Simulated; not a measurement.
**EuSiF: one candidate of a structure search**

Aim: relax a trial structure of EuSiF and see where it ends.

Method: DFT PBE, scalar-relativistic, plane waves, PAW.

## (1) The structure to begin with

It takes space group P6_3/mmc (No. 194, hexagonal). The conventional cell has a = 4.257 Å, b = 4.257 Å, c = 7.306 Å, α = 90.00°, β = 90.00°, γ = 120.00°. Eu (site symmetry -3m) has 6 Si at 3.06 Å and 6 F at 3.06 Å in its first shell of neighbours. Si (site symmetry -6m2) is surrounded by 3 F at 2.46 Å and 6 Eu at 3.06 Å. Around F (site symmetry -6m2) lie 3 Si at 2.46 Å and 6 Eu at 3.06 Å.

Structure file:

```cif
data_structure
_symmetry_space_group_name_H-M 'P6_3/mmc'
_symmetry_Int_Tables_number 194
_cell_length_a 4.2574
_cell_length_b 4.2574
_cell_length_c 7.3063
_cell_angle_alpha 90.000
_cell_angle_beta 90.000
_cell_angle_gamma 120.000
_cell_volume 114.69
loop_
_atom_site_label
_atom_site_type_symbol
_atom_site_symmetry_multiplicity
_atom_site_Wyckoff_symbol
_atom_site_fract_x
_atom_site_fract_y
_atom_site_fract_z
_atom_site_occupancy
Eu1 Eu 2 a 0.00000 0.00000 0.00000 1
Si1 Si 2 c 0.33333 0.66667 0.25000 1
F1 F 2 d 0.33333 0.66667 0.75000 1
```

A structure generator made this guess: species swapped into a database cell of CeCuSn (P6_3/mmc, No. 194), with Eu on the Ce sites, Si on the Cu sites and F on the Sn sites. Lengths come from tabulated atomic sizes and are only a guess.

## (2) Probe: one point on a coarse mesh

input.yaml reads:

```yaml
crystal:
  lattice:
    - [4.25741194, 0.0, 0.0]
    - [-2.12870597, 3.6870269, 0.0]
    - [0.0, 0.0, 7.30625294]
  atoms:
    - { symbol: Eu, position: [0.0, 0.0, 0.0], spin: 7.0 }
    - { symbol: Eu, position: [0.0, 0.0, 0.5], spin: 7.0 }
    - { symbol: Si, position: [0.33333333, 0.66666667, 0.25] }
    - { symbol: Si, position: [0.66666667, 0.33333333, 0.75] }
    - { symbol: F, position: [0.33333333, 0.66666667, 0.75] }
    - { symbol: F, position: [0.66666667, 0.33333333, 0.25] }
basis:
  ecutwfc: 420
kpoints:
  mp_grid: { grid: [6, 6, 4] }
hamiltonian:
  xc: pbe
scf:
  occupations: { method: gaussian, width: 0.1 }
  lower_state_search: "off"
output:
  forces: true
  stress: true
  eigenvalues: true
  populations: true
magnetization:
  spin_polarized: true
```

On the command line:

```
> dft run input.yaml --threads 1 --pin off --max-ram 2560MiB --backend cpu --events-out ev --progress --plain --runs-dir out
```

The log of the run (excerpt; [...] marks lines left out):

```text
Warning: RAYON_NUM_THREADS=1 ignored (pool sized by the plan → 1); use --threads N
Eu: projections on atomic orbitals take those of the free atom [Kr 4d10] 4f7 5s2 5p6 5d0 6s2, of charge +0.00 (hamiltonian.pseudopotentials.projection_atoms); the dataset's partial waves leave at most 1.0e-3 of an orbital's norm unspanned inside its sphere
[...]
Pseudopotentials: kind: paw
Pseudopotential: Eu, paw, valence charge 17, recommended cutoff 420 eV (normal), Eu.paw
Pseudopotential: Si, paw, valence charge 4, recommended cutoff 420 eV (normal), Si.paw
Pseudopotential: F, paw, valence charge 7, recommended cutoff 420 eV (normal), F.paw
Functional definition: PBE
[...]
Crystal: 6 atoms, lattice volume = 114.688 Å³
[...]
  atom   3  Si    -0.00000000     0.00000000     0.00000000
  atom   4  Si     0.00000000    -0.00000000     0.00000000
  atom   5  F      0.00000000    -0.00000000     0.00000000
  atom   6  F      0.00000000     0.00000000     0.00000000
[...]
--- Stress (GPa, compression-positive) ---
        1.439296       0.000000       0.000000
        0.000000       1.439296       0.000000
        0.000000       0.000000       6.594697
  P = ⅓ Tr σ = 3.1578 GPa (31.578 kbar)
--- Band table (eV; the first three rows and the last of 42) ---
[...]
--- Löwdin populations: 6 sites ---
  site symbol       q [e]    m [muB]
     0     Eu     16.8179     7.0041
     1     Eu     16.8179     7.0041
     2     Si      3.6983     0.1953
     3     Si      3.6983     0.1953
     4      F      7.4061     0.0347
     5      F      7.4061     0.0347
  spilling = 0.002777 (of n_electrons = 56.000000)
```

It took 12 s on 1 thread of Intel Xeon 6975P-C (Granite Rapids), shared host; peak memory 0.52 GiB.

Site by site:

```tsv
atom	moment in the atom's sphere (μB)	Löwdin electrons
Eu1	6.72	16.82
Eu2	6.72	16.82
Si3	0.10	3.70
Si4	0.10	3.70
F5	0.03	7.41
F6	0.03	7.41
```

The Löwdin counts miss 0.16 of the 56 electrons, which the atomic orbitals do not span, so they are no charges.

The probe gives pressure 3.2 GPa, largest force 0.00 eV/Å, gap on this mesh none (metal). The coarse relaxation is skipped.

## (3) Relaxation on the finer mesh

input.yaml reads:

```yaml
crystal:
  lattice:
    - [4.25741194, 0.0, 0.0]
    - [-2.12870597, 3.6870269, 0.0]
    - [0.0, 0.0, 7.30625294]
  atoms:
    - { symbol: Eu, position: [0.0, 0.0, 0.0], spin: 7.39 }
    - { symbol: Eu, position: [0.0, 0.0, 0.5], spin: 7.39 }
    - { symbol: Si, position: [0.33333333, 0.66666667, 0.25], spin: 0.11 }
    - { symbol: Si, position: [0.66666667, 0.33333333, 0.75], spin: 0.11 }
    - { symbol: F, position: [0.33333333, 0.66666667, 0.75] }
    - { symbol: F, position: [0.66666667, 0.33333333, 0.25] }
basis:
  ecutwfc: 420
kpoints:
  mp_grid: { grid: [12, 12, 6] }
hamiltonian:
  xc: pbe
scf:
  occupations: { method: gaussian, width: 0.1 }
output:
  forces: true
  stress: true
  eigenvalues: true
  populations: true
magnetization:
  spin_polarized: true
relax:
  adjacent_minimum: "off"
  f_tol: 0.01
  max_steps: 80
  cell: { stress_tol: 0.05 }
```

On the command line:

```
> dft run input.yaml --threads 1 --pin off --max-ram 2560MiB --backend cpu --events-out ev --progress --plain --runs-dir out
```

The log of the run:

```text
Warning: where an SCF of this run starts from atoms to list the orders of its open shells, Eu (sites 0, 1, from 0) starts with 6.32 μB on its 4f shell and 0.68 μB on its 5d shell, in the place of the 7.39 μB that the deck gives it: its open shells can hold no more by Hund's first rule. To start from spheres of the given moment, type scf.initial_density.shell_occupations: []
Warning: RAYON_NUM_THREADS=1 ignored (pool sized by the plan → 1); use --threads N
Eu: projections on atomic orbitals take those of the free atom [Kr 4d10] 4f7 5s2 5p6 5d0 6s2, of charge +0.00 (hamiltonian.pseudopotentials.projection_atoms); the dataset's partial waves leave at most 1.0e-3 of an orbital's norm unspanned inside its sphere
Engine: dft, x86_64-unknown-linux-gnu
[... 5 set-up lines as earlier in the session ...]
  parameter kappa = 0.804
  parameter beta = 0.06672455060314922
  exchange = pbe_x(kappa = kappa, mu = beta*pi^2/3)
  correlation = pbe_c(beta = beta)
Crystal: 6 atoms, lattice volume = 114.688 Å³
Basis set: ecut = 420 eV, 2251 PW (Γ), exchange–correlation on 60×60×100 points (8 copies of the dense FFT grid, shifted against one another)
Bands: 43, of which v1, the nominal top of the filled ones, is band 28 counted from 1 (27 counted from 0)
Symmetry: 24 space group operations
Space group: P63/mmc (ITA 194), of the structure as read, at distance tolerance 4.9e-5 Å
Magnetic group: BNS 194.263 (UNI 1493), of the structure as read, at distance tolerance 4.9e-5 Å
k-points: 76 of 864
Non-local potential: Eu, projectors of the file, l = 0: 3, l = 1: 2, l = 2: 2, l = 3: 3
Non-local potential: Si, projectors of the file, l = 0: 2, l = 1: 2, l = 2: 2
Non-local potential: F, projectors of the file, l = 0: 2, l = 1: 2, l = 2: 1
PAW form: soft (Blöchl's): semilocal exchange-correlation on the pseudo side does not see the compensation charge
PAW one-centre angular grid: Eu, 590 points (default); XC on 64 Gauss nodes
PAW one-centre angular grid: Si, 110 points (default); XC on 64 Gauss nodes
PAW one-centre angular grid: F, 110 points (default); XC on 64 Gauss nodes
Initial density: superposition of atomic densities (chi_scale 0.1, normalization cell, long waves kept (reshape's long-wave potential 0.07 eV rms))
Starting moments: Σ|m| = 15 μB on 4 of 6 sites
Initial wavefunctions: pseudopotential atomic-orbital guess
Functional: x = pbe(κ = 0.804, μ = 0.2195149727645171), c = pbe(β = 0.06672455060314922)
SCF iter   1: F=—  HF=-20422.677468 eV  |F-HF|=—  |Δ(HF+E_count)|=         —  Δρ=1.02e-1 (↑1.02e-1 ↓8.70e-2)  dr2=3.84e1  dr2_m=1.09e0  M=14.198 μB ∫|m|=14.308 μB  β_m=0.30  ethr=3.10e-3  ⟨swp⟩=6.1  Hψ=28026  notcnv=0
Mixer restart at iter 1: flushing history
preconditioner: auto → Kerker (q_TF=auto, 2.421 Å⁻¹)  [metal: Δε(μ)=0.001 eV  Ē_g=11.291 eV  σ=0.100 eV  W_gap=0.00  n_scr=22 (ndim 8)  ℏωp=25.0 eV  f_vac=0.000  D(μ)=7.76/eV (n_scr^D=86)]
spin=Collinear: Kerker preconditioning applied to the charge; magnetization (m = ρ↑ − ρ↓) channel mixes plain (no charge-response kernel on spin).
SCF iter   2: F=—  HF=-20419.856571 eV  |F-HF|=—  |Δ(HF+E_count)|=    2.82e0  Δρ=2.80e-2 (↑2.80e-2 ↓1.78e-2)  dr2=1.62e0  dr2_m=2.88e-1  M=14.123 μB ∫|m|=14.169 μB  β_m=0.31  ethr=3.10e-3  ⟨swp⟩=4.2  Hψ=18968  notcnv=0  defer=438
SCF iter   3: F=—  HF=-20420.379793 eV  |F-HF|=—  |Δ(HF+E_count)|=   5.23e-1  Δρ=1.97e-2 (↑1.97e-2 ↓1.31e-2)  dr2=1.02e0  dr2_m=1.28e-1  M=14.137 μB ∫|m|=14.188 μB  β_m=0.66  ethr=2.88e-3  ⟨swp⟩=1.9  Hψ=9103  notcnv=0  defer=429
SCF iter   4: F=—  HF=-20420.771179 eV  |F-HF|=—  |Δ(HF+E_count)|=   3.91e-1  Δρ=6.87e-3 (↑6.87e-3 ↓2.91e-3)  dr2=1.26e-1  dr2_m=8.70e-3  M=14.298 μB ∫|m|=14.370 μB  β_m=0.59  ethr=1.83e-3  ⟨swp⟩=3.1  Hψ=13044  notcnv=0  defer=438
SCF iter   5: F=—  HF=-20420.774826 eV  |F-HF|=—  |Δ(HF+E_count)|=         —  Δρ=2.74e-3 (↑2.74e-3 ↓2.69e-3)  dr2=2.13e-2  dr2_m=2.84e-3  M=14.340 μB ∫|m|=14.412 μB  β_m=0.59  ethr=2.25e-4  ⟨swp⟩=3.3  Hψ=14755  notcnv=0  defer=368
Mixer restart at iter 5: flushing history
SCF iter   6: F=—  HF=-20420.795407 eV  |F-HF|=—  |Δ(HF+E_count)|=   2.06e-2  Δρ=1.66e-3 (↑1.66e-3 ↓1.54e-3)  dr2=1.08e-2  dr2_m=6.10e-4  M=14.398 μB ∫|m|=14.462 μB  β_m=0.79  ethr=3.81e-5  ⟨swp⟩=1.6  Hψ=7673  notcnv=0  defer=368
SCF iter   7: F=—  HF=-20420.802678 eV  |F-HF|=—  |Δ(HF+E_count)|=   7.27e-3  Δρ=1.34e-3 (↑1.34e-3 ↓1.21e-3)  dr2=5.28e-3  dr2_m=1.67e-4  M=14.461 μB ∫|m|=14.518 μB  β_m=0.69  ethr=1.92e-5  ⟨swp⟩=2.0  Hψ=11950  notcnv=0  defer=368
SCF iter   8: F=—  HF=-20420.801374 eV  |F-HF|=—  |Δ(HF+E_count)|=   1.30e-3  Δρ=3.27e-4 (↑3.25e-4 ↓3.27e-4)  dr2=1.62e-4  dr2_m=7.40e-5  M=14.509 μB ∫|m|=14.561 μB  β_m=0.84  ethr=9.43e-6  ⟨swp⟩=2.1  Hψ=10948  notcnv=0  defer=368
SCF iter   9: F=—  HF=-20420.801912 eV  |F-HF|=—  |Δ(HF+E_count)|=   5.37e-4  Δρ=2.67e-4 (↑2.67e-4 ↓8.82e-5)  dr2=8.64e-5  dr2_m=2.18e-5  M=14.530 μB ∫|m|=14.581 μB  β_m=0.90  ethr=2.90e-7  ⟨swp⟩=2.1  Hψ=11142  notcnv=0  defer=365
SCF iter  10: F=—  HF=-20420.784703 eV  |F-HF|=—  |Δ(HF+E_count)|=   1.72e-2  Δρ=1.32e-4 (↑1.32e-4 ↓1.00e-4)  dr2=3.07e-5  dr2_m=7.14e-6  M=14.535 μB ∫|m|=14.586 μB  β_m=0.95  ethr=1.54e-7  ⟨swp⟩=2.0  Hψ=10525  notcnv=0  defer=365
SCF iter  11: F=—  HF=-20420.784751 eV  |F-HF|=—  |Δ(HF+E_count)|=   4.86e-5  Δρ=6.07e-5 (↑6.07e-5 ↓4.04e-5)  dr2=5.71e-6  dr2_m=1.32e-6  M=14.545 μB ∫|m|=14.596 μB  β_m=0.93  ethr=5.49e-8  ⟨swp⟩=2.0  Hψ=10876  notcnv=0  defer=365
SCF iter  12: F=—  HF=-20420.784754 eV  |F-HF|=—  |Δ(HF+E_count)|=   3.15e-6  Δρ=2.49e-5 (↑2.49e-5 ↓2.20e-5)  dr2=6.60e-7  dr2_m=4.70e-7  M=14.549 μB ∫|m|=14.600 μB  β_m=0.97  ethr=1.02e-8  ⟨swp⟩=2.0  Hψ=9905  notcnv=0  defer=365
SCF iter  13: F=—  HF=-20420.784756 eV  |F-HF|=—  |Δ(HF+E_count)|=   2.00e-6  Δρ=8.46e-6 (↑8.46e-6 ↓7.57e-6)  dr2=1.32e-7  dr2_m=4.45e-8  M=14.554 μB ∫|m|=14.604 μB  β_m=0.98  ethr=1.18e-9  ⟨swp⟩=2.4  Hψ=10693  notcnv=0  defer=365
SCF iter  14: F=—  HF=-20420.784756 eV  |F-HF|=—  |Δ(HF+E_count)|=   1.97e-7  Δρ=4.49e-6 (↑4.49e-6 ↓1.68e-6)  dr2=3.37e-8  dr2_m=5.80e-9  M=14.556 μB ∫|m|=14.606 μB  β_m=0.99  ethr=2.35e-10  ⟨swp⟩=2.1  Hψ=10502  notcnv=0  defer=365
SCF iter  15: F=—  HF=-20420.784757 eV  |F-HF|=—  |Δ(HF+E_count)|=   3.54e-8  Δρ=1.38e-6 (↑1.38e-6 ↓5.06e-7)  dr2=2.92e-9  dr2_m=5.13e-10  M=14.556 μB ∫|m|=14.606 μB  β_m=1.00  ethr=6.02e-11  ⟨swp⟩=2.0  Hψ=10842  notcnv=0  defer=365
iter 16 did not close the SCF: its close was put off until two iterations running show no level that it waits for move by more than its bar (scf_convergence_deferred on its scf_iter line)
SCF iter  16: F=-20420.784757 eV  HF=-20420.784757 eV  |F-HF|=1.38e-10  |Δ(HF+E_count)|=   2.56e-9  Δρ=4.33e-7 (↑3.85e-7 ↓4.33e-7)  dr2=3.98e-10  dr2_m=5.70e-11  M=14.556 μB ∫|m|=14.606 μB  β_m=1.00  ethr=5.21e-12  ⟨swp⟩=10.0  Hψ=25836  notcnv=0
iter 17 did not close the SCF: its close was put off until two iterations running show no level that it waits for move by more than its bar (scf_convergence_deferred on its scf_iter line)
SCF iter  17: F=-20420.784757 eV  HF=-20420.784757 eV  |F-HF|=3.22e-9  |Δ(HF+E_count)|=  6.44e-10  Δρ=1.57e-6 (↑1.57e-6 ↓2.33e-7)  dr2=3.04e-9  dr2_m=6.57e-10  M=14.556 μB ∫|m|=14.606 μB  β_m=0.93  ethr=1.00e-12  ⟨swp⟩=1.0  Hψ=17552  notcnv=0
SCF iter  18: F=-20420.784757 eV  HF=-20420.784757 eV  |F-HF|=1.24e-10  |Δ(HF+E_count)|=  1.78e-10  Δρ=3.51e-7 (↑3.51e-7 ↓6.31e-8)  dr2=1.29e-10  dr2_m=3.13e-11  M=14.556 μB ∫|m|=14.606 μB  ethr=1.00e-12  ⟨swp⟩=1.0  Hψ=16618  notcnv=0
SCF 1 converged in 18 iterations: F = -20420.784757 eV  dr2 = 1.29e-10
relax step   1: F+E_penalty+E_count = -20420.78475652 eV  Δ(F+E_penalty+E_count) = +0.000e0 eV  max|allowed force component| = 3.701e-16 eV/Å  Δτ_max = 0.0000 Å  P = +3.141 GPa  Ω = 114.688 Å³  (18 SCF iters, dr2 threshold 1.00e-7 eV, accepted)
[... from here on, the SCF cycles and remarks between the steps are left out ...]
relax step   2: F+E_penalty+E_count = -20420.93933041 eV  Δ(F+E_penalty+E_count) = -1.546e-1 eV  max|allowed force component| = 2.591e-16 eV/Å  Δτ_max = 0.0000 Å  P = +0.366 GPa  Ω = 121.296 Å³  energy of the carried Pulay correction = -1.102e-2 eV  (11 SCF iters, dr2 threshold 6.00e-7 eV, accepted)
relax step   3: F+E_penalty+E_count = -20420.99997144 eV  Δ(F+E_penalty+E_count) = -6.064e-2 eV  max|allowed force component| = 6.661e-16 eV/Å  Δτ_max = 0.0000 Å  P = -0.465 GPa  Ω = 123.780 Å³  energy of the carried Pulay correction = -1.523e-2 eV  (10 SCF iters, dr2 threshold 6.00e-7 eV, accepted)
relax step   4: F+E_penalty+E_count = -20421.00404503 eV  Δ(F+E_penalty+E_count) = -4.074e-3 eV  max|allowed force component| = 3.639e-16 eV/Å  Δτ_max = 0.0000 Å  P = -0.078 GPa  Ω = 122.918 Å³  energy of the carried Pulay correction = -1.393e-2 eV  (9 SCF iters, dr2 threshold 6.00e-7 eV, accepted)
relax step   5: F+E_penalty+E_count = -20421.00438342 eV  Δ(F+E_penalty+E_count) = -3.384e-4 eV  max|allowed force component| = 5.212e-16 eV/Å  Δτ_max = 0.0000 Å  P = +0.005 GPa  Ω = 122.730 Å³  energy of the carried Pulay correction = -1.363e-2 eV  (9 SCF iters, dr2 threshold 1.55e-8 eV, accepted)
relax step   6: F+E_penalty+E_count = -20421.04925988 eV  Δ(F+E_penalty+E_count) = -4.488e-2 eV  max|allowed force component| = 3.732e-16 eV/Å  Δτ_max = 0.0000 Å  P = +0.526 GPa  Ω = 122.730 Å³  stress off target by 1.22e0 GPa  SCF on the basis re-selected at this cell (its energy is not comparable with the rows above)  (11 SCF iters)
relax step   7: F+E_penalty+E_count = -20421.05546668 eV  Δ(F+E_penalty+E_count) = -6.207e-3 eV  max|allowed force component| = 2.251e-16 eV/Å  Δτ_max = 0.0000 Å  P = +0.158 GPa  Ω = 123.953 Å³  energy of the carried Pulay correction = -2.098e-3 eV  (9 SCF iters, dr2 threshold 6.00e-7 eV, accepted)
relax step   8: F+E_penalty+E_count = -20421.05516166 eV  Δ(F+E_penalty+E_count) = +3.050e-4 eV  max|allowed force component| = 5.952e-16 eV/Å  Δτ_max = 0.0000 Å  P = -0.004 GPa  Ω = 124.461 Å³  energy of the carried Pulay correction = -3.009e-3 eV  (8 SCF iters, dr2 threshold 2.62e-7 eV, accepted)
relax step   9: F+E_penalty+E_count = -20421.05872730 eV  Δ(F+E_penalty+E_count) = -3.566e-3 eV  max|allowed force component| = 5.181e-16 eV/Å  Δτ_max = 0.0000 Å  P = +0.011 GPa  Ω = 124.461 Å³  stress off target by 8.18e-2 GPa  SCF on the basis re-selected at this cell (its energy is not comparable with the rows above)  (9 SCF iters)
relax step  10: F+E_penalty+E_count = -20421.05868213 eV  Δ(F+E_penalty+E_count) = +4.517e-5 eV  max|allowed force component| = 5.181e-16 eV/Å  Δτ_max = 0.0000 Å  P = +0.000 GPa  Ω = 124.526 Å³  energy of the carried Pulay correction = -1.095e-4 eV  (8 SCF iters, dr2 threshold 1.67e-8 eV, accepted)
relax step  11: F+E_penalty+E_count = -20421.05878533 eV  Δ(F+E_penalty+E_count) = -1.032e-4 eV  max|allowed force component| = 5.181e-16 eV/Å  Δτ_max = 0.0000 Å  P = +0.001 GPa  Ω = 124.526 Å³  stress off target by 8.75e-3 GPa  SCF on the basis re-selected at this cell (its energy is not comparable with the rows above)  (7 SCF iters)
basis re-selected at this cell: Δ(F+E_penalty+E_count) = -1.032e-4 eV, ΔP = +0.000 GPa vs the last step (what re-selecting the basis moved, of the pressure what is left beyond the Pulay correction that the steps carried, after the strain that the cell walked since its last selection, with what the two solves' SCF thresholds leave and, on support functions, any second-order correction that the steps lacked; it is no measure of the basis error at this ecutwfc). This SCF's stress stands 8.75e-3 GPa from its target on what of the cell is left free (relax.cell.stress_tol is 5.00e-2 GPa) and its largest allowed force component is 5.18e-16 eV/Å (relax.f_tol is 1.00e-2 eV/Å): within both
SCF converged after 7 iterations
Magnetization: 14.6846 μB (35.3423 up, 20.6577 down)
Absolute magnetization: 14.7361 μB (∫|ρ↑−ρ↓|, with the PAW one-centre terms)
Spin contamination: 0.0658 ħ² per cell (⟨S²⟩ above its minimum at these occupations)
Per-site moments (μB) at R_I (Å): [(6.784109464899174, 1.307920485337177), (6.784109464899176, 1.307920485337177), (0.09668515890671238, 0.9961736819352983), (0.0966851589067128, 0.9961736819352983), (0.032642233157483894, 0.9961736819352983), (0.03264223315748427, 0.9961736819352983)]
Free energy (F): -20421.058785 eV
Harris-Foulkes:  -20421.058785 eV  (|F-HF|=7.28e-12)
Internal energy: -20421.026812 eV  (E = F + TS)
E sigma→0 (E₀):  -20421.042799 eV
Entropy (-TS):   -0.031973 eV (-5.329 meV/atom)
Fermi energy:    9.139720 eV
--- Per-component energies (eV) ---
  E_band       = -77.911139
  E_kinetic    = 1193.666195
  E_local      = -5301.468337  (includes V_loc(G=0)·N_el)
  E_nonlocal   = 1134.359387
  E_hartree    = 2084.736403
  E_xc         = -625.629620
  E_vxc        = -704.931236  (∫ρ·V_xc dr)
  E_paw        = -14193.115990  (= ΣΔE_a)
  E_vpaw       = -569.013960  (= ΣTr[D̂ρ^β])
  E_aug_tail   = 0.004038  (compensation charges beyond the density's cutoff)
  E_ewald      = -4713.578890
  E_smearing   = -0.031973  (= −TS)
  E_closure    = 0.000000  (closes the sum)
  Σ components = -20421.058785   (vs F -20421.058785, Δ=0.00e0)
--- Forces (eV/Å), atoms counted from 1 ---
  atom   1  Eu    -0.00000000     0.00000000     0.00000000
  atom   2  Eu    -0.00000000     0.00000000     0.00000000
  atom   3  Si     0.00000000     0.00000000     0.00000000
  atom   4  Si     0.00000000    -0.00000000    -0.00000000
  atom   5  F     -0.00000000    -0.00000000    -0.00000000
  atom   6  F      0.00000000     0.00000000     0.00000000
  max |Σ_I F_I| component: 4.63e-17 eV/Å
--- Stress (GPa, compression-positive) ---
       -0.003106       0.000000       0.000000
       -0.000000      -0.003106       0.000000
        0.000000       0.000000       0.008749
  P = ⅓ Tr σ = 0.0008 GPa (0.008 kbar)
--- Band table (eV; the first three rows and the last of 152) ---
  k-point 0 ↑: bands = ["-32.1840", "-32.1778", "-14.9542", "-14.9289", "-11.0446", "-10.9254", "-10.8193", "-10.8193", "-10.8019", "-10.8019", "1.6596", "2.7172", "2.9344", "2.9859", "2.9859", "3.0764", "3.0764", "3.6337", "7.2912", "8.4541", "8.5726", "8.5726", "8.6957", "8.7409", "8.7409", "8.7649", "8.7649", "8.7875", "8.7875", "8.7898", "8.8087", "8.8087", "8.8307", "8.8662", "8.8669", "9.0324", "10.3633", "10.9626", "10.9626", "11.0814", "11.0814", "12.1867", "12.1867"]
[... 3 lines left out ...]
--- Relaxed structure (8 steps of the walk, 8 accepted, 3 SCFs on fresh bases) ---
  F+E_penalty+E_count = -20421.05878533 eV   max|allowed force component| = 5.181e-16 eV/Å   (the final SCF, on the basis selected at the relaxed cell)
  cell:  # Å, volume = 124.5264 Å³
    - [4.182844679454293, 0.0, 0.0]
    - [-2.0914223397271465, 3.6224497524919954, 0.0]
    - [0.0, 0.0, 8.21839773101397]
  atoms:
    - { symbol: Eu, position: [1.3327131162527321e-33, 9.652650068164667e-34, 8.786674282988601e-36] }
    - { symbol: Eu, position: [1.3734828866032492e-33, 1.0392650298869507e-33, 0.5] }
    - { symbol: Si, position: [0.3333333333333333, 0.6666666666666666, 0.25] }
    - { symbol: Si, position: [0.6666666666666665, 0.3333333333333333, 0.75] }
    - { symbol: F, position: [0.3333333333333333, 0.6666666666666666, 0.75] }
    - { symbol: F, position: [0.6666666666666665, 0.3333333333333333, 0.25] }
--- Löwdin populations: 6 sites ---
  site symbol       q [e]    m [muB]
     0     Eu     16.7168     7.0519
     1     Eu     16.7168     7.0519
     2     Si      3.7812     0.2348
     3     Si      3.7812     0.2348
     4      F      7.4209     0.0330
     5      F      7.4209     0.0330
  spilling = 0.002897 (of n_electrons = 56.000000)
```

It took 4.9 min on 1 thread of Intel Xeon 6975P-C (Granite Rapids), shared host; peak memory 0.89 GiB.

The steps of the relaxation:

```csv
step,energy from step 1 (eV/cell),largest force component (eV/Å),pressure (GPa),volume (Å³)
1,0.0000,0.0000,3.14,114.69
2,-0.1546,0.0000,0.37,121.30
3,-0.2152,0.0000,-0.47,123.78
4,-0.2193,0.0000,-0.08,122.92
5,-0.2196,0.0000,0.01,122.73
6,-0.2645,0.0000,0.53,122.73
7,-0.2707,0.0000,0.16,123.95
8,-0.2704,0.0000,0.00,124.46
9,-0.2740,0.0000,0.01,124.46
10,-0.2739,0.0000,0.00,124.53
11,-0.2740,0.0000,0.00,124.53
```

Step 1 is the start. Steps 6, 9, 11 each repeat the geometry before them on a plane-wave basis chosen anew, so the energy can jump there without any move.

|  | before | after | change |
| --- | --- | --- | --- |
| a (Å) | 4.257 | 4.183 | -1.8 % |
| b (Å) | 4.257 | 4.183 | -1.8 % |
| c (Å) | 7.306 | 8.218 | +12.5 % |
| volume (Å³/atom) | 19.11 | 20.75 | +8.6 % |
| shortest distance (Å) | 2.458 | 2.415 | -1.8 % |
| space group (0.01 Å) | P6_3/mmc | P6_3/mmc | same |


Forces and stress were held to the start's 24 operations: a distortion of lower symmetry was not tested.

Site by site:

```tsv
atom	moment in the atom's sphere (μB)	Löwdin electrons
Eu1	6.78	16.72
Eu2	6.78	16.72
Si3	0.10	3.78
Si4	0.10	3.78
F5	0.03	7.42
F6	0.03	7.42
```

The Löwdin counts miss 0.16 of the 56 electrons, which the atomic orbitals do not span, so they are no charges.

(Part 1 of 3 ends here.)
